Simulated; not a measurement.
# CH₃AlOS: geometry optimisation

The task: find the minimum of CH₃AlOS nearest to the start.

Program: an electronic-structure code. Level of theory: RKS B3LYP-D4/def2-TZVP. These are calculated values, not measurements.

### 1 The system as given

SMILES `O=C[S][AlH2]`, 7 atoms, charge 0, spin multiplicity 1.

Atoms are counted from 1 here; the program's logs count them from 0.

Bond lengths: O1–C2 1.278 Å, O1–Al4 1.938 Å, C2–S3 1.704 Å, C2–H5 1.114 Å, S3–Al4 2.415 Å, Al4–H6 1.593 Å, Al4–H7 1.593 Å. Angles: C2–O1–Al4 97.0°, O1–C2–S3 120.3°, O1–C2–H5 118.7°, S3–C2–H5 121.1°, C2–S3–Al4 70.5°, O1–Al4–S3 72.2°, O1–Al4–H6 110.3°, O1–Al4–H7 110.3°, S3–Al4–H6 112.5°, S3–Al4–H7 112.5°, H6–Al4–H7 126.1°.

Geometry (Å):

```csv
atom,x (Å),y (Å),z (Å)
O1,0.99027,0.06419,0.58409
C2,0.86247,-0.97844,-0.14309
S3,-0.54775,-1.21086,-1.07096
Al4,-0.71730,0.86949,0.14453
H5,1.68856,-1.72538,-0.15554
H6,-1.71063,0.77165,1.38587
H7,-0.50443,2.14126,-0.79059
```

### 2 Relaxation

File input.yaml:

```yaml
crystal:
  periodic: [false, false, false]
  atoms:
    - { symbol: O, position_ang: [0.99027, 0.064185, 0.584093] }
    - { symbol: C, position_ang: [0.862474, -0.978438, -0.143092] }
    - { symbol: S, position_ang: [-0.547745, -1.210861, -1.070964] }
    - { symbol: Al, position_ang: [-0.717303, 0.869486, 0.14453] }
    - { symbol: H, position_ang: [1.688561, -1.725385, -0.155542] }
    - { symbol: H, position_ang: [-1.710625, 0.771652, 1.38587] }
    - { symbol: H, position_ang: [-0.504432, 2.14126, -0.790594] }
basis:
  gaussian: { orbitals: def2-TZVP }
hamiltonian:
  xc: { name: B3LYP }
  dispersion: d4
output:
  forces: true
relax:
  f_tol: 0.003
  max_steps: 120
```

Started as:

```
> dft run input.yaml --threads 1 --pin off --max-ram 2560MiB --backend cpu --events-out ev --progress --plain --runs-dir out
```

Log:

```text
Warning: RAYON_NUM_THREADS=1 ignored (pool sized by the plan → 1); use --threads N
The last accepted step is kept in <dir> (removed where the run ends without a failure and the disk answers)
Engine: dft, aarch64-unknown-linux-gnu
Functional definition: B3LYP
  parameter a0 = 0.2
  parameter ax = 0.72
  parameter ac = 0.81
  exchange = (1 - a0 - ax)*slater_x + ax*b88_x + a0*exact_x
  correlation = (1 - ac)*vwn_rpa_c + ac*lyp_c
993 factors; their error is unknown
mean field evaluation 1: about -20563.9854 eV, gradient 5.3e1 eV
mean field evaluation 2: about -20542.7893 eV, gradient 1.1e2 eV
mean field evaluation 4: about -20569.1832 eV, gradient 9.2e0 eV
mean field evaluation 8: about -20569.3683 eV, gradient 1.4e-1 eV
mean field evaluation 16: about -20569.3963 eV, gradient 2.2e-4 eV
mean field -20569.39625627 eV, -755.9113699805 hartree, gradient 5.8e-5 eV, S^2 0.000000; 0 other end points of the search recorded, 0 dependent functions left out
the calculation of the forces begins
reference -20569.39651196 eV, -755.9113793769 hartree; 23, 23 occupied and 131, 131 virtual orbitals, 993 factors
relax step   1: F+E_penalty+E_count = -20569.65850099 eV  Δ(F+E_penalty+E_count) = +0.000e0 eV  max|allowed force component| = 5.467e-1 eV/Å  Δτ_max = 0.0000 Å  (28 SCF iters, accepted)
these checks for a lower state are left out or cut short: starts, cluster_reference, orbital_swaps, neighbouring_geometries, increment
993 factors; their error is unknown
mean field -20569.41935543 eV, -755.9122188590 hartree, gradient 1.1e-5 eV, S^2 0.000000; 0 other end points of the search recorded, 0 dependent functions left out
the calculation of the forces begins
reference -20569.41961030 eV, -755.9122282250 hartree; 23, 23 occupied and 131, 131 virtual orbitals, 993 factors
relax step   2: F+E_penalty+E_count = -20569.68223392 eV  Δ(F+E_penalty+E_count) = -2.373e-2 eV  max|allowed force component| = 2.323e-1 eV/Å  Δτ_max = 0.0217 Å  (34 SCF iters, accepted)
these checks for a lower state are left out or cut short: starts, cluster_reference, orbital_swaps, neighbouring_geometries, increment
993 factors; their error is unknown
mean field evaluation 32: about -20569.4233 eV, gradient 1.1e-5 eV
mean field -20569.42333116 eV, -755.9123649643 hartree, gradient 1.1e-5 eV, S^2 0.000000; 0 other end points of the search recorded, 0 dependent functions left out
the calculation of the forces begins
reference -20569.42358559 eV, -755.9123743142 hartree; 23, 23 occupied and 131, 131 virtual orbitals, 993 factors
relax step   3: F+E_penalty+E_count = -20569.68644255 eV  Δ(F+E_penalty+E_count) = -4.209e-3 eV  max|allowed force component| = 8.968e-2 eV/Å  Δτ_max = 0.0119 Å  (33 SCF iters, accepted)
these checks for a lower state are left out or cut short: starts, cluster_reference, orbital_swaps, neighbouring_geometries, increment
993 factors; their error is unknown
mean field -20569.42332118 eV, -755.9123645974 hartree, gradient 1.1e-5 eV, S^2 0.000000; 0 other end points of the search recorded, 0 dependent functions left out
the calculation of the forces begins
reference -20569.42357559 eV, -755.9123739469 hartree; 23, 23 occupied and 131, 131 virtual orbitals, 993 factors
relax step   4: F+E_penalty+E_count = -20569.68644611 eV  Δ(F+E_penalty+E_count) = -3.565e-6 eV  max|allowed force component| = 9.572e-2 eV/Å  Δτ_max = 0.0016 Å  (34 SCF iters, accepted)
these checks for a lower state are left out or cut short: starts, cluster_reference, orbital_swaps, neighbouring_geometries, increment
993 factors; their error is unknown
mean field -20569.42333265 eV, -755.9123650190 hartree, gradient 1.1e-5 eV, S^2 0.000000; 0 other end points of the search recorded, 0 dependent functions left out
the calculation of the forces begins
reference -20569.42358706 eV, -755.9123743683 hartree; 23, 23 occupied and 131, 131 virtual orbitals, 993 factors
relax step   5: F+E_penalty+E_count = -20569.68640211 eV  Δ(F+E_penalty+E_count) = +4.400e-5 eV  max|allowed force component| = 1.326e-1 eV/Å  Δτ_max = 0.0088 Å  (33 SCF iters, rejected (line search))
these checks for a lower state are left out or cut short: starts, cluster_reference, orbital_swaps, neighbouring_geometries, increment
993 factors; their error is unknown
mean field -20569.42403126 eV, -755.9123906924 hartree, gradient 1.1e-5 eV, S^2 0.000000; 0 other end points of the search recorded, 0 dependent functions left out
the calculation of the forces begins
reference -20569.42428567 eV, -755.9124000420 hartree; 23, 23 occupied and 131, 131 virtual orbitals, 993 factors
relax step   6: F+E_penalty+E_count = -20569.68711509 eV  Δ(F+E_penalty+E_count) = -6.690e-4 eV  max|allowed force component| = 4.256e-2 eV/Å  Δτ_max = 0.0044 Å  (34 SCF iters, accepted)
these checks for a lower state are left out or cut short: starts, cluster_reference, orbital_swaps, neighbouring_geometries, increment
993 factors; their error is unknown
mean field -20569.42422868 eV, -755.9123979474 hartree, gradient 1.1e-5 eV, S^2 0.000000; 0 other end points of the search recorded, 0 dependent functions left out
the calculation of the forces begins
reference -20569.42448310 eV, -755.9124072971 hartree; 23, 23 occupied and 131, 131 virtual orbitals, 993 factors
relax step   7: F+E_penalty+E_count = -20569.68728684 eV  Δ(F+E_penalty+E_count) = -1.717e-4 eV  max|allowed force component| = 7.779e-3 eV/Å  Δτ_max = 0.0043 Å  (35 SCF iters, accepted)
these checks for a lower state are left out or cut short: starts, cluster_reference, orbital_swaps, neighbouring_geometries, increment
993 factors; their error is unknown
mean field evaluation 64: about -20569.4242 eV, gradient 8.8e-5 eV
mean field -20569.42424162 eV, -755.9123984231 hartree, gradient 1.1e-5 eV, S^2 0.000000; 0 other end points of the search recorded, 0 dependent functions left out
the calculation of the forces begins
reference -20569.42449604 eV, -755.9124077728 hartree; 23, 23 occupied and 131, 131 virtual orbitals, 993 factors
relax step   8: F+E_penalty+E_count = -20569.68728802 eV  Δ(F+E_penalty+E_count) = -1.186e-6 eV  max|allowed force component| = 6.202e-3 eV/Å  Δτ_max = 0.0006 Å  (34 SCF iters, accepted)
these checks for a lower state are left out or cut short: starts, cluster_reference, orbital_swaps, neighbouring_geometries, increment
993 factors; their error is unknown
mean field -20569.42423713 eV, -755.9123982582 hartree, gradient 1.1e-5 eV, S^2 0.000000; 0 other end points of the search recorded, 0 dependent functions left out
the calculation of the forces begins
reference -20569.42449155 eV, -755.9124076078 hartree; 23, 23 occupied and 131, 131 virtual orbitals, 993 factors
relax step   9: F+E_penalty+E_count = -20569.68728899 eV  Δ(F+E_penalty+E_count) = -9.635e-7 eV  max|allowed force component| = 1.400e-4 eV/Å  Δτ_max = 0.0002 Å  (35 SCF iters, accepted)
993 factors; their error is unknown
mean field evaluation 96: about -20569.4242 eV, gradient 3.8e-3 eV
mean field -20569.42423713 eV, -755.9123982582 hartree, gradient 1.1e-5 eV, S^2 0.000000; 1 other end points of the search recorded, 0 dependent functions left out
the calculation of the forces begins
reference -20569.42449155 eV, -755.9124076078 hartree; 23, 23 occupied and 131, 131 virtual orbitals, 993 factors
Total energy: -20569.68754340 eV, -755.9220745850 hartree
Atom 0 at     0.969197     0.061071     0.570340 Å, force     0.000036    -0.000118    -0.000081 eV/Å
Atom 1 at     0.855719    -0.979420    -0.147453 Å, force    -0.000043     0.000140     0.000110 eV/Å
Atom 2 at    -0.538939    -1.211742    -1.066599 Å, force    -0.000008    -0.000077    -0.000048 eV/Å
Atom 3 at    -0.699757     0.865517     0.151703 Å, force     0.000013     0.000034     0.000030 eV/Å
Atom 4 at     1.675031    -1.701697    -0.148000 Å, force     0.000061    -0.000053    -0.000009 eV/Å
Atom 5 at    -1.693256     0.775395     1.367572 Å, force    -0.000031     0.000016    -0.000001 eV/Å
Atom 6 at    -0.506795     2.122776    -0.773262 Å, force    -0.000028     0.000057    -0.000000 eV/Å
Dipole moment:     0.213095    -0.273589    -0.054095 e Å
```

Wall time 69 s (1 thread of Arm Neoverse V1, shared host); peak memory 0.3 GiB.

Step by step:

```
step  energy from step 1 (eV)  largest force component (eV/Å)
   1                   0.0000                          0.5467
   2                  -0.0237                          0.2323
   3                  -0.0279                          0.0897
   4                  -0.0279                          0.0957
   5                  -0.0279                          0.1326
   6                  -0.0286                          0.0426
   7                  -0.0288                          0.0078
   8                  -0.0288                          0.0062
   9                  -0.0288                          0.0001
```

Bonds that changed most:

```csv
bond,before (Å),after (Å),change (Å)
O1–Al4,1.938,1.899,-0.039
C2–H5,1.114,1.092,-0.022
Al4–H6,1.593,1.573,-0.020
Al4–H7,1.593,1.573,-0.020
C2–S3,1.704,1.686,-0.018
O1–C2,1.278,1.269,-0.008
S3–Al4,2.415,2.414,-0.002
```

### 3 Results

| quantity | value |
| --- | --- |
| energy gained | 0.0288 eV |
| root mean square move | 0.022 Å |
| dipole moment | 1.69 D |

In words: Bond lengths: O1–C2 1.269 Å, O1–Al4 1.899 Å, C2–S3 1.686 Å, C2–H5 1.092 Å, S3–Al4 2.414 Å, Al4–H6 1.573 Å, Al4–H7 1.573 Å. Angles: C2–O1–Al4 98.3°, O1–C2–S3 119.7°, O1–C2–H5 118.4°, S3–C2–H5 121.9°, C2–S3–Al4 70.2°, O1–Al4–S3 71.8°, O1–Al4–H6 111.1°, O1–Al4–H7 111.1°, S3–Al4–H6 112.5°, S3–Al4–H7 112.5°, H6–Al4–H7 125.3°. No frequencies were computed here.
